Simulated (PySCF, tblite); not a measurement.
# GeH₁₀N₂OSi₂: geometry, infrared bands and NMR shifts

What infrared bands and NMR shifts should GeH₁₀N₂OSi₂ (`[NH2][Ge@H]([NH][SiH3])[O][SiH3]`) show?

Programs: tblite 0.8.0 and PySCF 2.14.0, with density-fitted response routines of our own. Each step states its level of theory. These are calculated values for one molecule in the gas phase, unless marked as measured. Atoms count from 0, in the outputs and in this text.

### 1 Starting geometry

16 atoms, charge 0, multiplicity 1; geometry from: force field or distance geometry start.

Bonds of the start (Å): N0–Ge1 1.86, Ge1–N2 1.89, N2–Si3 1.79, Ge1–O4 1.78, O4–Si5 1.72, N0–H6 1.05, N0–H7 1.05, Ge1–H8 1.55, N2–H9 1.04, Si3–H10 1.47, Si3–H11 1.46, Si3–H12 1.48, Si5–H13 1.48, Si5–H14 1.46, Si5–H15 1.48.

### 2 Optimising the geometry with GFN2-xTB

The job: settings as JSON, then the geometry in Å.

```
{"job": {"kind": "relax", "xc": "GFN2-xTB", "basis": "xTB"}, "charge": 0, "multiplicity": 1}
N      0.468300     2.219600    -0.868400
Ge    -0.451300     0.803800    -0.083100
N      0.683000    -0.052800     1.161500
Si     2.068100    -0.710800     0.247500
O     -0.964400    -0.357500    -1.337100
Si    -2.027100    -1.464700    -0.567700
H     -0.231400     2.720900    -1.476800
H      0.720700     2.886700    -0.094700
H     -1.679000     1.361000     0.673200
H      1.044600     0.693600     1.792200
H      1.594900    -1.724000    -0.711900
H      2.767500     0.359000    -0.451200
H      2.991500    -1.355900     1.210800
H     -1.304500    -2.180500     0.502000
H     -2.501600    -2.438000    -1.547400
H     -3.187100    -0.751500     0.002600
```

Started as:

```console
$ OMP_NUM_THREADS=1 python probes_run.py task.json out
```

This one command runs all jobs of the session in turn.

The log of the run:

```text
step      E/eV     max force
  0    -557.40051    2.103
  1    -557.56198    1.457
  2    -557.66216    0.824
  3    -557.71126    0.791
  4    -557.78034    0.543
  5    -557.80415    0.535
  6    -557.85572    0.620
  7    -557.88802    0.600
  8    -557.93572    0.468
  9    -557.95900    0.435
 10    -557.98462    0.381
 11    -558.00849    0.490
 12    -558.03384    0.488
 13    -558.05653    0.375
 14    -558.07062    0.258
 15    -558.07882    0.400
 16    -558.08764    0.446
 17    -558.09955    0.279
 18    -558.10914    0.260
 19    -558.11846    0.291
 20    -558.13151    0.427
 21    -558.14309    0.357
 22    -558.15340    0.292
 23    -558.16466    0.273
 24    -558.17793    0.367
 25    -558.19146    0.454
 26    -558.19073    0.705
 27    -558.20721    0.248
 28    -558.21274    0.199
 29    -558.22978    0.275
 30    -558.23500    0.250
 31    -558.24178    0.153
 32    -558.24451    0.137
 33    -558.24713    0.155
 34    -558.24914    0.158
 35    -558.25114    0.103
 36    -558.25270    0.114
 37    -558.25410    0.094
 38    -558.25514    0.082
 39    -558.25635    0.092
 40    -558.25794    0.093
 41    -558.25982    0.098
 42    -558.26103    0.070
 43    -558.26158    0.106
 44    -558.26199    0.075
 45    -558.26258    0.083
 46    -558.26421    0.116
 47    -558.26538    0.099
 48    -558.26642    0.073
 49    -558.26706    0.071
 50    -558.26773    0.065
 51    -558.26861    0.070
 52    -558.26978    0.098
 53    -558.27091    0.094
 54    -558.27145    0.099
 55    -558.27231    0.084
 56    -558.27288    0.059
 57    -558.27448    0.088
 58    -558.27622    0.142
 59    -558.27935    0.216
 60    -558.28188    0.135
 61    -558.28424    0.143
 62    -558.28521    0.105
 63    -558.28621    0.083
 64    -558.28707    0.074
 65    -558.28837    0.063
 66    -558.28893    0.056
 67    -558.28949    0.070
 68    -558.29012    0.094
 69    -558.29113    0.102
 70    -558.29218    0.103
 71    -558.29278    0.040
 72    -558.29311    0.047
 73    -558.29348    0.077
 74    -558.29417    0.096
 75    -558.29532    0.132
 76    -558.29666    0.111
 77    -558.29767    0.071
 78    -558.29826    0.066
 79    -558.29884    0.082
 80    -558.29984    0.117
 81    -558.30188    0.129
 82    -558.30353    0.082
 83    -558.30445    0.079
 84    -558.30501    0.085
 85    -558.30555    0.103
 86    -558.30635    0.082
 87    -558.30817    0.067
 88    -558.30923    0.109
 89    -558.31009    0.066
 90    -558.31056    0.074
 91    -558.31081    0.045
 92    -558.31096    0.040
 93    -558.31108    0.032
 94    -558.31127    0.025
 95    -558.31143    0.032
 96    -558.31169    0.032
 97    -558.31188    0.030
 98    -558.31202    0.040
 99    -558.31215    0.031
100    -558.31234    0.037
101    -558.31260    0.034
102    -558.31280    0.022
103    -558.31292    0.022
104    -558.31302    0.023
105    -558.31313    0.022
106    -558.31322    0.024
107    -558.31329    0.023
108    -558.31338    0.021
109    -558.31351    0.024
110    -558.31365    0.023
111    -558.31377    0.023
112    -558.31383    0.020
113    -558.31389    0.022
114    -558.31396    0.020
115    -558.31402    0.012
116    -558.31405    0.011
117    -558.31407    0.010
118    -558.31409    0.011
119    -558.31412    0.013
120    -558.31415    0.014
121    -558.31418    0.014
122    -558.31419    0.010
123    -558.31421    0.011
124    -558.31424    0.019
125    -558.31429    0.027
126    -558.31439    0.031
127    -558.31450    0.025
128    -558.31459    0.024
129    -558.31463    0.023
130    -558.31468    0.022
131    -558.31475    0.026
132    -558.31490    0.036
133    -558.31517    0.051
134    -558.31554    0.062
135    -558.31590    0.053
136    -558.31612    0.027
137    -558.31621    0.022
138    -558.31624    0.018
139    -558.31628    0.017
140    -558.31631    0.013
141    -558.31635    0.016
142    -558.31639    0.016
143    -558.31645    0.015
144    -558.31649    0.014
145    -558.31653    0.015
146    -558.31655    0.011
147    -558.31658    0.012
148    -558.31660    0.012
149    -558.31663    0.010
150    -558.31666    0.014
151    -558.31669    0.017
152    -558.31673    0.018
153    -558.31678    0.021
154    -558.31683    0.021
155    -558.31687    0.016
156    -558.31691    0.009
```

The steps of the relaxation: (not every step is listed)

| step | energy from step 0 (eV) | largest force (eV/Å) |
| --- | --- | --- |
| 0 | 0.0000 | 2.1028 |
| 1 | -0.1615 | 1.4574 |
| 2 | -0.2616 | 0.8239 |
| 3 | -0.3107 | 0.7915 |
| 4 | -0.3798 | 0.5430 |
| 5 | -0.4036 | 0.5347 |
| 6 | -0.4552 | 0.6195 |
| 7 | -0.4875 | 0.5999 |
| 8 | -0.5352 | 0.4683 |
| 22 | -0.7529 | 0.2919 |
| 36 | -0.8522 | 0.1141 |
| 50 | -0.8672 | 0.0654 |
| 64 | -0.8866 | 0.0742 |
| 78 | -0.8977 | 0.0665 |
| 92 | -0.9104 | 0.0404 |
| 106 | -0.9127 | 0.0236 |
| 120 | -0.9136 | 0.0136 |
| 134 | -0.9150 | 0.0616 |
| 148 | -0.9161 | 0.0117 |
| 151 | -0.9162 | 0.0175 |
| 152 | -0.9162 | 0.0184 |
| 153 | -0.9163 | 0.0213 |
| 154 | -0.9163 | 0.0215 |
| 155 | -0.9164 | 0.0158 |
| 156 | -0.9164 | 0.0094 |

Distances of close pairs at the start and the end, largest changes first:

| bond | before (Å) | after (Å) | change (Å) |
| --- | --- | --- | --- |
| Ge1–Si5 | 2.804 | 3.172 | +0.367 |
| O4–Si5 | 1.717 | 1.620 | -0.097 |
| Ge1–N2 | 1.889 | 1.807 | -0.082 |
| N0–Ge1 | 1.862 | 1.804 | -0.058 |
| N2–Si3 | 1.785 | 1.735 | -0.050 |
| N0–H6 | 1.054 | 1.010 | -0.044 |
| N0–H7 | 1.052 | 1.009 | -0.043 |
| Ge1–O4 | 1.784 | 1.742 | -0.043 |

The next job starts from the end point, and lists it.

### 3 Vibrational analysis with GFN2-xTB

The job: settings as JSON, then the geometry in Å.

```
{"job": {"kind": "ir", "xc": "GFN2-xTB", "basis": "xTB"}, "charge": 0, "multiplicity": 1}
N      0.032755     1.827192    -1.143584
Ge    -0.426041     1.141859     0.460396
N      1.035803     0.339352     1.156861
Si     2.109822    -0.695481     0.269897
O     -1.704125     0.009459     0.116891
Si    -1.990944    -1.367022    -0.686992
H     -0.723271     2.182144    -1.711645
H      0.791382     2.492500    -1.149995
H     -1.054079     2.031266     1.508472
H      0.945270     0.112787     2.134993
H      1.455437    -1.846020    -0.367790
H      2.750644     0.141875    -0.745337
H      3.061673    -1.150206     1.289688
H     -1.506935    -2.494225     0.116350
H     -1.336935    -1.359694    -1.997581
H     -3.448055    -1.356844    -0.799173
```

The log of the run:

```text
mode    cm-1     km/mol
  1      45.3      0.67
  2      57.2      0.76
  3      80.3      1.13
  4      88.3      0.61
  5     109.3      3.43
  6     128.3      0.30
  7     169.6      9.00
  8     197.1      8.90
  9     233.4     18.86
 10     247.1     37.89
 11     381.6     46.73
 12     415.9     88.03
 13     512.3    111.45
 14     522.3     28.80
 15     572.5     64.47
 16     613.9     51.61
 17     625.4     25.43
 18     631.7     73.04
 19     656.5     74.02
 20     660.4    159.85
 21     680.1    322.46
 22     744.6    132.16
 23     760.5    284.47
 24     765.3    247.28
 25     789.4    256.07
 26     797.9    124.30
 27     809.3    167.95
 28     827.8    458.69
 29     892.0    202.92
 30     948.6    436.83
 31    1145.6    169.67
 32    1473.4     47.83
 33    1879.5    403.37
 34    2187.4    354.79
 35    2206.9    306.26
 36    2217.0    353.52
 37    2228.9    239.45
 38    2243.0    326.12
 39    2262.4    233.25
 40    3431.3      2.57
 41    3450.1      0.62
 42    3465.3      0.62
```

The strongest bands and the atoms that carry them (share of the mass-weighted mode):

| cm⁻¹ | km/mol | atoms |
| --- | --- | --- |
| 680 | 322.5 | H8 39 %, N2 19 %, H11 14 % |
| 828 | 458.7 | H15 24 %, H13 24 %, H14 21 % |
| 949 | 436.8 | O4 66 %, Si5 20 % |
| 1880 | 403.4 | H8 99 % |
| 2187 | 354.8 | H10 90 % |
| 2207 | 306.3 | H13 73 %, H14 20 % |
| 2217 | 353.5 | H12 93 % |
| 2243 | 326.1 | H11 93 % |

### 4 NMR shieldings: PBE0/pcSseg-1

The job, as its differences from that of step 3:

```diff
@@ -1,2 +1,2 @@
-{"job": {"kind": "ir", "xc": "GFN2-xTB", "basis": "xTB"}, "charge": 0, "multiplicity": 1}
+{"job": {"kind": "nmr", "xc": "PBE0", "basis": "pcSseg-1"}, "charge": 0, "multiplicity": 1}
 N      0.032755     1.827192    -1.143584
```

With the program's defaults for keys left out, this is: GIAO PBE0/pcSseg-1 NMR shielding, non-relativistic, gas phase.

The log of the run:

```text
coarse grid: 60384 points
cycle   1  E = -2845.6430013226  dE = -1.899e-01  |g| = 1.270e+00  |ddm| = 3.765e+00
cycle   2  E = -2845.3260309405  dE =  3.170e-01  |g| = 1.789e+00  |ddm| = 1.974e+00
cycle   3  E = -2845.8343033883  dE = -5.083e-01  |g| = 2.570e-01  |ddm| = 1.468e+00
cycle   4  E = -2845.8444279302  dE = -1.012e-02  |g| = 9.304e-02  |ddm| = 2.179e-01
cycle   5  E = -2845.8456366618  dE = -1.209e-03  |g| = 2.392e-02  |ddm| = 7.200e-02
cycle   6  E = -2845.8457492492  dE = -1.126e-04  |g| = 5.253e-03  |ddm| = 2.058e-02
cycle   7  E = -2845.8457531932  dE = -3.944e-06  |g| = 1.331e-03  |ddm| = 4.369e-03
final grid: 123808 points
cycle   8  E = -2845.8456691918  dE =  3.106e-07  |g| = 1.862e-03  |ddm| = 2.763e-03
cycle   9  E = -2845.8456681454  dE =  1.046e-06  |g| = 2.907e-03  |ddm| = 3.601e-03
cycle  10  E = -2845.8456699158  dE = -1.770e-06  |g| = 1.255e-04  |ddm| = 2.189e-03
cycle  11  E = -2845.8456699191  dE = -3.261e-09  |g| = 3.298e-05  |ddm| = 1.288e-04
cycle  12  E = -2845.8456699192  dE = -1.496e-10  |g| = 4.533e-06  |ddm| = 2.188e-05
converged SCF energy = -2845.8456699192

GIAO shielding tensors (ppm)
atom      isotropic    diamagn.    paramagn.     s11        s22        s33       span
  0 N      251.239     319.277     -68.038    211.075    264.031    278.610     67.535
  1 Ge    1308.895    2756.573   -1447.678   1256.844   1308.511   1361.330    104.486
  2 N      246.045     328.818     -82.774    223.570    231.600    282.965     59.395
  3 Si     405.761     880.723    -474.962    360.491    393.403    463.388    102.897
  4 O      295.992     404.368    -108.376    237.306    319.712    330.957     93.651
  5 Si     391.650     880.512    -488.862    349.685    359.918    465.346    115.661
  6 H       31.327      31.067       0.260     23.360     27.058     43.562     20.203
  7 H       31.443      31.177       0.266     23.308     27.049     43.972     20.664
  8 H       26.128      28.330      -2.202     19.470     19.958     38.957     19.487
  9 H       31.444      33.716      -2.273     22.733     27.728     43.871     21.138
 10 H       26.609      31.202      -4.593     22.238     25.947     31.642      9.405
 11 H       26.744      30.340      -3.596     22.727     25.596     31.909      9.182
 12 H       26.901      29.238      -2.337     23.211     24.762     32.730      9.519
 13 H       26.450      30.652      -4.202     22.794     24.970     31.585      8.791
 14 H       26.344      30.883      -4.539     22.807     25.138     31.087      8.280
 15 H       26.546      29.127      -2.582     22.562     24.483     32.591     10.029
```

Wall time 28 s (1 thread of AMD EPYC 9R45, shared host); peak memory 1 GiB.

Shifts follow as δ = σ(reference) − σ, with reference shieldings (ppm) from runs at the same level and on the same kind of geometry: 1H TMS 31.72, 29Si TMS 349.2, 15N NH3 267.7, 17O H2O 336.1, 73Ge GeMe4 1331. The references are single molecules in the gas phase, so shifts against H2O, NH3, PH3, H3PO4 or CFCl3 are not on the usual liquid scales and can be off by tens of ppm. Atoms listed in one row are averaged.

```csv
atoms,environment,σ (ppm),δ (ppm)
H8,"hydrogen on a germanium bonded to 2 N, O",26.13,5.59
"H13, H14, H15",hydrogen on a silicon bonded to O,26.45,5.27
"H10, H11, H12",hydrogen on a silicon bonded to N,26.75,4.97
"H6, H7",hydrogen on a nitrogen bonded to Ge,31.38,0.33
H9,"hydrogen on a nitrogen bonded to Ge, Si",31.44,0.27
N2,"nitrogen bonded to Ge, Si, H",246.0,21.7
N0,"nitrogen bonded to Ge, 2 H",251.2,16.5
Ge1,"germanium bonded to 2 N, O, H",1309,22
Si5,"silicon bonded to O, 3 H",391.6,-42.5
Si3,"silicon bonded to N, 3 H",405.8,-56.6
O4,"oxygen bonded to Ge, Si",296.0,40.1
```

The run also stored atomic charges by several schemes (e):

```csv
atoms,Mulliken,IAO,Hirshfeld,ESP fit
N0,-0.68,-0.82,-0.32,-0.97
Ge1,1.25,1.19,0.51,0.83
N2,-0.89,-0.92,-0.34,-0.78
Si3,0.61,0.75,0.34,0.52
O4,-0.84,-0.87,-0.33,-0.50
Si5,0.70,0.87,0.36,0.61
```

Mayer bond orders: N0–Ge1 0.93, Ge1–N2 0.86, N2–Si3 0.96, Ge1–O4 0.77, O4–Si5 0.97.

Orbitals, density, ELF and potential are computed afterwards from the orbital file.

Frontier orbitals at PBE0/pcSseg-1, with the share of their density that lies nearest to each atom:

```csv
orbital,energy (eV),lies on
HOMO,-7.47,N2 43 %; N0 19 %; H10 8 %
LUMO,0.20,"4 H atoms about 9 % each; Si3, Si5 about 7 % each; H13, H14, H15 about 7 % each"
```

ELF in a plane through or near 4 of the atoms.

Ten even steps from ' ' (0.00) to '@' (1.00):
```
                                                        
                                                        
                                                        
                      ::--        ..                    
            ::::  ..++@@@@##    ..====..                
          --**++::::%%@@@@@@..  ::====::                
        ..==####==--%%@@@@@@..  ::--==::......          
          ..--==..--..##@@##    --++--::::++**++::      
            ::++..--::::==..    ==**--..--**%%##==      
            --%%@@##==..        ::++++==--**####--      
            ==%%@@##--            ........::--::        
            ..--::      ==##**::                        
                      ..##%%%%++                        
                    --####--..##==                      
                  --@@@@@@##%%@@@@**                    
                  ::@@@@%%++##@@@@**                    
                    ::**--....====                      
                                                        
                                                        
                                                        
```
The map spans 12.6 Å across and 10.2 Å up, centred on the molecule. Atoms in the plane (x, y in Å): N0 (-0.1, -2.0), H6 (0.7, -2.5), H7 (-0.9, -2.5), H10 (-0.9, 2.0).

On the surface of density 0.002 e/bohr³ the electrostatic potential runs from -1.21 V near N0 to 1.62 V near H9.

### 5 Results

| quantity | value |
| --- | --- |
| strongest single infrared mode (GFN2-xTB) | 828 cm⁻¹, 459 km/mol |
| zero-point energy (GFN2-xTB) | 61.7 kcal/mol |
| 1H shifts against TMS (PBE0/pcSseg-1, means over atoms taken as alike) | 5.59, 5.27, 4.97, 0.33, 0.27 ppm |
| 15N shifts against NH3 (PBE0/pcSseg-1) | 21.7, 16.5 ppm |
| 73Ge shifts against GeMe4 (PBE0/pcSseg-1) | 22 ppm |
| 29Si shifts against TMS (PBE0/pcSseg-1) | -42.5, -56.6 ppm |
| 17O shifts against H2O (PBE0/pcSseg-1) | 40.1 ppm |
| surface potential, least and greatest | -1.21 V and 1.62 V |

What this shows: The optimisation took 156 steps and gained 0.916 eV; among the close pairs (by a distance rule), Ge1–Si5 changed most, from 2.804 to 3.172 Å. No mode is imaginary among the 42: a minimum at this level. The strongest single mode, at 828 cm⁻¹, has its largest shares on H15, H13 and H14 (the list is cut at 3 atoms). Unscaled tight-binding wavenumbers are off by several per cent, some by more. Its intensities can rank the bands wrongly. At PBE0/pcSseg-1: The largest span, 116 ppm, is at Si5, where the paramagnetic term is -489 ppm. Spin-orbit coupling is left out, which matters for shieldings and couplings at and beside the heavy atoms.
